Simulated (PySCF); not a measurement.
**C₃H₈BFO: core binding energies at several levels of theory**

How much do the core binding energies of C₃H₈BFO (`CBO[C@@H](C)F`) depend on the level of theory, and what does each level cost?

Programs: PySCF 2.14.0, with density-fitted response routines of our own. Each step states its level of theory. These are calculated values for one molecule in the gas phase, unless marked as measured. Atoms count from 0, in the outputs and in this text.

### Step 1. The starting structure

14 atoms, charge 0, multiplicity 1; geometry from: GFN2-xTB. The atoms were then displaced at random by about 0.01 Å, so the start is not that level's minimum.

Bonds of the start (Å): C0–B1 1.62, B1–O2 1.36, O2–C3 1.35, C3–C4 1.55, C3–F5 1.37, C0–H6 1.08, C0–H7 1.08, C0–H8 1.09, B1–H9 1.17, C3–H10 1.11, C4–H11 1.10, C4–H12 1.09, C4–H13 1.09.

### Step 2. Optimising the geometry at PBE0-D3(BJ)/def2-SVP

Job settings and geometry (Å):

```
{"job": {"xc": "PBE0", "basis": "def2-SVP", "d3": "d3bj", "grid": 1, "shake": 0.01, "kind": "geom"}, "charge": 0, "multiplicity": 1}
C      2.216750    -0.445420     0.082550
B      1.293760     0.850760    -0.200280
O     -0.062340     0.874780    -0.138620
C     -0.836780    -0.176310     0.189370
C     -2.322780     0.179350    -0.094070
F     -0.548140    -1.283030    -0.566750
H      3.254090    -0.177220     0.222290
H      2.151450    -1.096070    -0.774370
H      1.856070    -0.982160     0.963380
H      1.748450     1.894100    -0.486780
H     -0.728290    -0.492720     1.250600
H     -2.604120     1.019540     0.556330
H     -2.450710     0.486760    -1.135720
H     -2.974560    -0.667430     0.124330
```

The run is started by

```console
OMP_NUM_THREADS=1 python probes_run.py task.json out
```

This one command runs all jobs of the session in turn.

Standard output:

```text
step   0  E = -318.50804923  max force = 0.053896
step   1  E = -318.51420595  max force = 0.004613
step   2  E = -318.51430536  max force = 0.004956
step   3  E = -318.51440156  max force = 0.002342
step   4  E = -318.51455580  max force = 0.001431
step   5  E = -318.51457880  max force = 0.000569
step   6  E = -318.51458709  max force = 0.000588
step   7  E = -318.51459088  max force = 0.000467
step   8  E = -318.51459903  max force = 0.000412
optimisation converged
```

Run time: 44 s. Hardware: 1 thread of Arm Neoverse V2, shared host; peak memory 0.51 GiB.

The steps of the relaxation:

```
step  energy from step 0 (eV)  largest force component (eV/Å)
   0                   0.0000                          2.7714
   1                  -0.1675                          0.2372
   2                  -0.1702                          0.2548
   3                  -0.1729                          0.1204
   4                  -0.1771                          0.0736
   5                  -0.1777                          0.0293
   6                  -0.1779                          0.0302
   7                  -0.1780                          0.0240
   8                  -0.1782                          0.0212
```

Distances of close pairs at the start and the end, largest changes first:

```
  bond  before (Å)  after (Å)  change (Å)
 C3–C4       1.554      1.502      -0.052
 C0–B1       1.616      1.568      -0.049
 O2–C3       1.346      1.389      +0.043
 B1–H9       1.174      1.212      +0.038
 C0–H7       1.078      1.105      +0.027
 C0–H6       1.081      1.099      +0.018
 C0–H8       1.093      1.102      +0.009
C4–H13       1.091      1.098      +0.008
```

The end geometry stands in the next job.

```
                         at the end point                value
  point group (found at 0.08 Å tolerance)                   C1
rotational constants (GHz, main isotopes)  6.734, 2.398, 1.977
                        dipole moment (D)                 1.68
```

### Step 3. X-ray photoelectron lines: SCAN, X2C

Job settings and geometry (Å):

```
{"job": {"kind": "xps"}, "charge": 0, "multiplicity": 1}
C      2.139903    -0.396181     0.187761
B      1.306113     0.851500    -0.265704
O     -0.057022     0.875760    -0.305114
C     -0.843343    -0.216875     0.037620
C     -2.292319     0.177563     0.008109
F     -0.622803    -1.221211    -0.870450
H      3.179618    -0.139548     0.432621
H      2.160921    -1.113639    -0.651933
H      1.696192    -0.941273     1.036510
H      1.817804     1.885758    -0.635373
H     -0.540272    -0.611497     1.024881
H     -2.478946     0.978848     0.736071
H     -2.547091     0.544653    -0.995927
H     -2.926718    -0.685321     0.251415
```

Level: delta-SCF UKS SCAN, pcX-2 on the ionised atom, pcseg-1 elsewhere, spin-free X2C.

Standard output:

```text
ground state, core basis on atom 0 (C), 155 functions
  cycle   1  E = -318.99342408  |g| = 7.74e-01
  cycle   2  E = -318.83372398  |g| = 1.20e+00
  cycle   3  E = -319.10767055  |g| = 1.76e-01
  cycle   4  E = -319.11381783  |g| = 4.52e-02
  cycle   5  E = -319.11417262  |g| = 2.04e-02
  cycle   6  E = -319.11424081  |g| = 6.12e-03
  cycle   7  E = -319.11424815  |g| = 1.10e-03
  cycle   8  E = -319.11424950  |g| = 4.97e-04
  E(ground) = -319.12157224 Eh
hole in C 1s of atom 0
  cycle   1  E = -307.89388279  |g| = 1.50e+00
  cycle   2  E = -307.42857620  |g| = 1.67e+00
  cycle   3  E = -308.39624498  |g| = 3.66e-01
  cycle   4  E = -308.40602186  |g| = 3.29e-01
  cycle   5  E = -308.44737416  |g| = 4.31e-02
  cycle   6  E = -308.44791128  |g| = 1.69e-02
  cycle   7  E = -308.44798623  |g| = 8.65e-03
  cycle   8  E = -308.44801095  |g| = 1.98e-03
  cycle   9  E = -308.44801401  |g| = 8.59e-04
  cycle  10  E = -308.44801380  |g| = 3.67e-04
  E(ion) = -308.45350574 Eh   <S^2> = 0.7656   hole on atom = 1.000   binding energy = 290.293 eV
ground state, core basis on atom 1 (B), 155 functions
  cycle   1  E = -319.11051434  |g| = 4.94e-02
  cycle   2  E = -319.11041367  |g| = 3.27e-02
  cycle   3  E = -319.11055318  |g| = 2.34e-02
  cycle   4  E = -319.11065557  |g| = 7.14e-03
  cycle   5  E = -319.11066687  |g| = 8.13e-04
  cycle   6  E = -319.11066691  |g| = 2.30e-04
  E(ground) = -319.11902779 Eh
hole in B 1s of atom 1
  cycle   1  E = -311.48454563  |g| = 1.16e+00
  cycle   2  E = -309.43764935  |g| = 2.02e+00
  cycle   3  E = -311.69165664  |g| = 6.49e-01
  cycle   4  E = -311.85273668  |g| = 2.57e-01
  cycle   5  E = -311.86427892  |g| = 2.15e-01
  cycle   6  E = -311.88045916  |g| = 6.83e-02
  cycle   7  E = -311.88235684  |g| = 2.06e-02
  cycle   8  E = -311.88251634  |g| = 8.34e-03
  cycle   9  E = -311.88255579  |g| = 2.71e-03
  cycle  10  E = -311.88256405  |g| = 1.60e-03
  cycle  11  E = -311.88256786  |g| = 8.76e-04
  cycle  12  E = -311.88256859  |g| = 2.04e-04
  E(ion) = -311.89060710 Eh   <S^2> = 0.7849   hole on atom = 1.000   binding energy = 196.695 eV
ground state, core basis on atom 2 (O), 155 functions
  cycle   1  E = -319.14500301  |g| = 1.05e-01
  cycle   2  E = -319.14357326  |g| = 1.05e-01
  cycle   3  E = -319.14496189  |g| = 5.54e-02
  cycle   4  E = -319.14548035  |g| = 6.41e-03
  cycle   5  E = -319.14548579  |g| = 1.15e-03
  cycle   6  E = -319.14548702  |g| = 3.31e-04
  E(ground) = -319.14999760 Eh
hole in O 1s of atom 2
  cycle   1  E = -298.51555378  |g| = 2.23e+00
  cycle   2  E = -297.89596610  |g| = 2.31e+00
  cycle   3  E = -299.24241674  |g| = 5.37e-01
  cycle   4  E = -299.28492931  |g| = 3.99e-01
  cycle   5  E = -299.33667451  |g| = 6.61e-02
  cycle   6  E = -299.33796027  |g| = 2.36e-02
  cycle   7  E = -299.33824165  |g| = 4.46e-03
  cycle   8  E = -299.33825103  |g| = 1.11e-03
  cycle   9  E = -299.33825091  |g| = 4.28e-04
  E(ion) = -299.34284483 Eh   <S^2> = 0.7616   hole on atom = 1.000   binding energy = 538.980 eV
ground state, core basis on atom 3 (C), 155 functions
  cycle   1  E = -319.12075706  |g| = 1.01e-01
  cycle   2  E = -319.11737967  |g| = 1.59e-01
  cycle   3  E = -319.12193862  |g| = 2.04e-02
  cycle   4  E = -319.12199911  |g| = 1.03e-02
  cycle   5  E = -319.12201705  |g| = 1.19e-03
  cycle   6  E = -319.12201812  |g| = 2.64e-04
  E(ground) = -319.12866471 Eh
hole in C 1s of atom 3
  cycle   1  E = -307.73939025  |g| = 1.50e+00
  cycle   2  E = -304.30203671  |g| = 2.90e+00
  cycle   3  E = -308.07498677  |g| = 6.78e-01
  cycle   4  E = -308.21618088  |g| = 4.63e-01
  cycle   5  E = -308.28318466  |g| = 1.35e-01
  cycle   6  E = -308.28870767  |g| = 4.53e-02
  cycle   7  E = -308.28954593  |g| = 1.59e-02
  cycle   8  E = -308.28962888  |g| = 8.98e-03
  cycle   9  E = -308.28966734  |g| = 2.38e-03
  cycle  10  E = -308.28967239  |g| = 1.27e-03
  cycle  11  E = -308.28967233  |g| = 4.76e-04
  E(ion) = -308.29748345 Eh   <S^2> = 0.7747   hole on atom = 1.000   binding energy = 294.731 eV
ground state, core basis on atom 4 (C), 155 functions
  cycle   1  E = -319.11553340  |g| = 5.91e-02
  cycle   2  E = -319.11548679  |g| = 2.61e-02
  cycle   3  E = -319.11550851  |g| = 2.46e-02
  cycle   4  E = -319.11562650  |g| = 5.64e-03
  cycle   5  E = -319.11563316  |g| = 6.31e-04
  cycle   6  E = -319.11563225  |g| = 2.12e-04
  E(ground) = -319.12287534 Eh
hole in C 1s of atom 4
  cycle   1  E = -307.86437997  |g| = 1.50e+00
  cycle   2  E = -307.35814088  |g| = 1.71e+00
  cycle   3  E = -308.37163288  |g| = 3.46e-01
  cycle   4  E = -308.39846540  |g| = 2.25e-01
  cycle   5  E = -308.41443609  |g| = 3.94e-02
  cycle   6  E = -308.41486012  |g| = 1.21e-02
  cycle   7  E = -308.41490239  |g| = 8.96e-03
  cycle   8  E = -308.41493281  |g| = 3.01e-03
  cycle   9  E = -308.41493690  |g| = 8.29e-04
  cycle  10  E = -308.41493729  |g| = 4.54e-04
  E(ion) = -308.42222694 Eh   <S^2> = 0.7668   hole on atom = 1.000   binding energy = 291.179 eV
ground state, core basis on atom 5 (F), 155 functions
  cycle   1  E = -319.15996742  |g| = 1.15e-01
  cycle   2  E = -319.15979811  |g| = 4.69e-02
  cycle   3  E = -319.15966901  |g| = 5.69e-02
  cycle   4  E = -319.16009376  |g| = 4.59e-03
  cycle   5  E = -319.16009758  |g| = 1.09e-03
  cycle   6  E = -319.16009872  |g| = 3.17e-04
  E(ground) = -319.16935556 Eh
hole in F 1s of atom 5
  cycle   1  E = -292.80697513  |g| = 2.58e+00
  cycle   2  E = -292.56635795  |g| = 2.24e+00
  cycle   3  E = -293.59217956  |g| = 5.37e-01
  cycle   4  E = -293.62551147  |g| = 4.38e-01
  cycle   5  E = -293.69798058  |g| = 6.81e-02
  cycle   6  E = -293.69943991  |g| = 3.14e-02
  cycle   7  E = -293.69989505  |g| = 3.79e-03
  cycle   8  E = -293.69989934  |g| = 1.33e-03
  cycle   9  E = -293.69990046  |g| = 4.81e-04
  E(ion) = -293.71572131 Eh   <S^2> = 0.7570   hole on atom = 1.000   binding energy = 692.629 eV
```

Run time: 39 s. Hardware: 1 thread of Arm Neoverse V2, shared host; peak memory 0.59 GiB.

The holes in one table. −ε is the ground-state orbital energy:

```
     hole  stands for                environment  ΔSCF (eV)  −ε (eV)   ⟨S²⟩
C1s on C0          C0  methyl carbon bonded to B     290.29    273.0  0.766
B1s on B1          B1    boron bonded to C, O, H     196.70    180.6  0.785
O1s on O2          O2      oxygen bonded to C, B     538.98    517.4  0.762
C1s on C3          C3   sp3 CH bonded to F and O     294.73    277.4  0.775
C1s on C4          C4              methyl carbon     291.18    273.8  0.767
F1s on F5          F5  fluorine on an sp3 carbon     692.63    666.7  0.757
```

### Step 4. Core holes by ΔSCF: B3LYP, X2C

The job, as its differences from that of step 3:

```diff
@@ -1,2 +1,2 @@
-{"job": {"kind": "xps"}, "charge": 0, "multiplicity": 1}
+{"job": {"kind": "xps", "xc": "B3LYP"}, "charge": 0, "multiplicity": 1}
 C      2.139903    -0.396181     0.187761
```

Method: delta-SCF UKS B3LYP, pcX-2 on the ionised atom, pcseg-1 elsewhere, spin-free X2C.

Standard output:

```text
ground state, core basis on atom 0 (C), 155 functions
  cycle   1  E = -319.13830830  |g| = 7.70e-01
  cycle   2  E = -319.01591547  |g| = 1.13e+00
  cycle   3  E = -319.25145157  |g| = 1.26e-01
  cycle   4  E = -319.25439590  |g| = 4.21e-02
  cycle   5  E = -319.25472625  |g| = 1.33e-02
  cycle   6  E = -319.25475598  |g| = 3.32e-03
  cycle   7  E = -319.25475768  |g| = 3.48e-04
  E(ground) = -319.25461413 Eh
hole in C 1s of atom 0
  cycle   1  E = -308.03678328  |g| = 1.51e+00
  cycle   2  E = -307.67950931  |g| = 1.61e+00
  cycle   3  E = -308.55178733  |g| = 2.83e-01
  cycle   4  E = -308.56623596  |g| = 2.11e-01
  cycle   5  E = -308.58283106  |g| = 2.24e-02
  cycle   6  E = -308.58301886  |g| = 7.53e-03
  cycle   7  E = -308.58303752  |g| = 2.48e-03
  cycle   8  E = -308.58304058  |g| = 9.11e-04
  cycle   9  E = -308.58304110  |g| = 4.73e-04
  E(ion) = -308.58291721 Eh   <S^2> = 0.7590   hole on atom = 1.000   binding energy = 290.392 eV
ground state, core basis on atom 1 (B), 155 functions
  cycle   1  E = -319.25272037  |g| = 3.36e-02
  cycle   2  E = -319.25273054  |g| = 1.33e-02
  cycle   3  E = -319.25273719  |g| = 1.25e-02
  cycle   4  E = -319.25276746  |g| = 2.87e-03
  cycle   5  E = -319.25276909  |g| = 2.44e-04
  E(ground) = -319.25252409 Eh
hole in B 1s of atom 1
  cycle   1  E = -311.61030125  |g| = 1.17e+00
  cycle   2  E = -309.81493301  |g| = 1.91e+00
  cycle   3  E = -311.86009483  |g| = 5.51e-01
  cycle   4  E = -311.99411114  |g| = 1.95e-01
  cycle   5  E = -312.00600729  |g| = 1.31e-01
  cycle   6  E = -312.01101410  |g| = 5.07e-02
  cycle   7  E = -312.01211615  |g| = 1.20e-02
  cycle   8  E = -312.01217546  |g| = 4.50e-03
  cycle   9  E = -312.01219024  |g| = 1.70e-03
  cycle  10  E = -312.01219688  |g| = 8.84e-04
  cycle  11  E = -312.01219871  |g| = 4.17e-04
  E(ion) = -312.01194161 Eh   <S^2> = 0.7654   hole on atom = 1.000   binding energy = 197.026 eV
ground state, core basis on atom 2 (O), 155 functions
  cycle   1  E = -319.28377317  |g| = 6.95e-02
  cycle   2  E = -319.28351759  |g| = 4.96e-02
  cycle   3  E = -319.28372336  |g| = 3.61e-02
  cycle   4  E = -319.28393693  |g| = 3.27e-03
  cycle   5  E = -319.28393869  |g| = 5.34e-04
  cycle   6  E = -319.28393850  |g| = 1.37e-04
  E(ground) = -319.28346378 Eh
hole in O 1s of atom 2
  cycle   1  E = -298.66781219  |g| = 2.24e+00
  cycle   2  E = -298.23217309  |g| = 2.23e+00
  cycle   3  E = -299.43562403  |g| = 3.98e-01
  cycle   4  E = -299.46236732  |g| = 2.63e-01
  cycle   5  E = -299.48483526  |g| = 3.85e-02
  cycle   6  E = -299.48525631  |g| = 1.16e-02
  cycle   7  E = -299.48532288  |g| = 1.80e-03
  cycle   8  E = -299.48532463  |g| = 4.85e-04
  E(ion) = -299.48483296 Eh   <S^2> = 0.7568   hole on atom = 1.000   binding energy = 538.748 eV
ground state, core basis on atom 3 (C), 155 functions
  cycle   1  E = -319.26032255  |g| = 7.28e-02
  cycle   2  E = -319.25924818  |g| = 9.88e-02
  cycle   3  E = -319.26093267  |g| = 1.37e-02
  cycle   4  E = -319.26095722  |g| = 7.43e-03
  cycle   5  E = -319.26096882  |g| = 8.63e-04
  cycle   6  E = -319.26096909  |g| = 1.66e-04
  E(ground) = -319.26106851 Eh
hole in C 1s of atom 3
  cycle   1  E = -307.88198016  |g| = 1.51e+00
  cycle   2  E = -306.13939736  |g| = 2.45e+00
  cycle   3  E = -308.35503377  |g| = 3.85e-01
  cycle   4  E = -308.41438025  |g| = 1.60e-01
  cycle   5  E = -308.42446805  |g| = 7.60e-02
  cycle   6  E = -308.42652012  |g| = 2.11e-02
  cycle   7  E = -308.42670199  |g| = 5.66e-03
  cycle   8  E = -308.42671715  |g| = 2.70e-03
  cycle   9  E = -308.42672100  |g| = 1.05e-03
  cycle  10  E = -308.42672233  |g| = 5.47e-04
  cycle  11  E = -308.42672238  |g| = 1.10e-04
  E(ion) = -308.42680469 Eh   <S^2> = 0.7622   hole on atom = 1.000   binding energy = 294.815 eV
ground state, core basis on atom 4 (C), 155 functions
  cycle   1  E = -319.25577125  |g| = 4.37e-02
  cycle   2  E = -319.25575141  |g| = 1.94e-02
  cycle   3  E = -319.25577317  |g| = 1.68e-02
  cycle   4  E = -319.25582815  |g| = 3.73e-03
  cycle   5  E = -319.25582988  |g| = 2.70e-04
  E(ground) = -319.25552417 Eh
hole in C 1s of atom 4
  cycle   1  E = -308.00775713  |g| = 1.51e+00
  cycle   2  E = -307.63169544  |g| = 1.63e+00
  cycle   3  E = -308.52320062  |g| = 2.72e-01
  cycle   4  E = -308.54425840  |g| = 1.44e-01
  cycle   5  E = -308.55075772  |g| = 2.13e-02
  cycle   6  E = -308.55092443  |g| = 5.12e-03
  cycle   7  E = -308.55093889  |g| = 1.75e-03
  cycle   8  E = -308.55094163  |g| = 9.38e-04
  cycle   9  E = -308.55094172  |g| = 5.09e-04
  cycle  10  E = -308.55094266  |g| = 1.88e-04
  E(ion) = -308.55068497 Eh   <S^2> = 0.7594   hole on atom = 1.000   binding energy = 291.294 eV
ground state, core basis on atom 5 (F), 155 functions
  cycle   1  E = -319.30579288  |g| = 8.13e-02
  cycle   2  E = -319.30567723  |g| = 4.07e-02
  cycle   3  E = -319.30571951  |g| = 3.72e-02
  cycle   4  E = -319.30590641  |g| = 2.32e-03
  cycle   5  E = -319.30590697  |g| = 8.73e-04
  cycle   6  E = -319.30590609  |g| = 1.52e-04
  E(ground) = -319.30565881 Eh
hole in F 1s of atom 5
  cycle   1  E = -292.96426653  |g| = 2.60e+00
  cycle   2  E = -292.90023764  |g| = 2.17e+00
  cycle   3  E = -293.81181096  |g| = 4.00e-01
  cycle   4  E = -293.82217628  |g| = 3.35e-01
  cycle   5  E = -293.86358463  |g| = 3.54e-02
  cycle   6  E = -293.86397755  |g| = 1.51e-02
  cycle   7  E = -293.86408144  |g| = 1.59e-03
  cycle   8  E = -293.86408287  |g| = 4.39e-04
  E(ion) = -293.86404368 Eh   <S^2> = 0.7549   hole on atom = 1.000   binding energy = 692.302 eV
```

Run time: 44 s. Hardware: 1 thread of Arm Neoverse V2, shared host; peak memory 0.63 GiB.

Binding energies by hole, beside the orbital energy of the ground state; the difference holds orbital relaxation and, for a density functional, its self-interaction error:

```
     hole  stands for                environment  ΔSCF (eV)  −ε (eV)   ⟨S²⟩
C1s on C0          C0  methyl carbon bonded to B     290.39    276.4  0.759
B1s on B1          B1    boron bonded to C, O, H     197.03    184.2  0.765
O1s on O2          O2      oxygen bonded to C, B     538.75    521.6  0.757
C1s on C3          C3   sp3 CH bonded to F and O     294.82    280.7  0.762
C1s on C4          C4              methyl carbon     291.29    277.2  0.759
F1s on F5          F5  fluorine on an sp3 carbon     692.30    672.1  0.755
```

(Continued in part 2 of 4.)
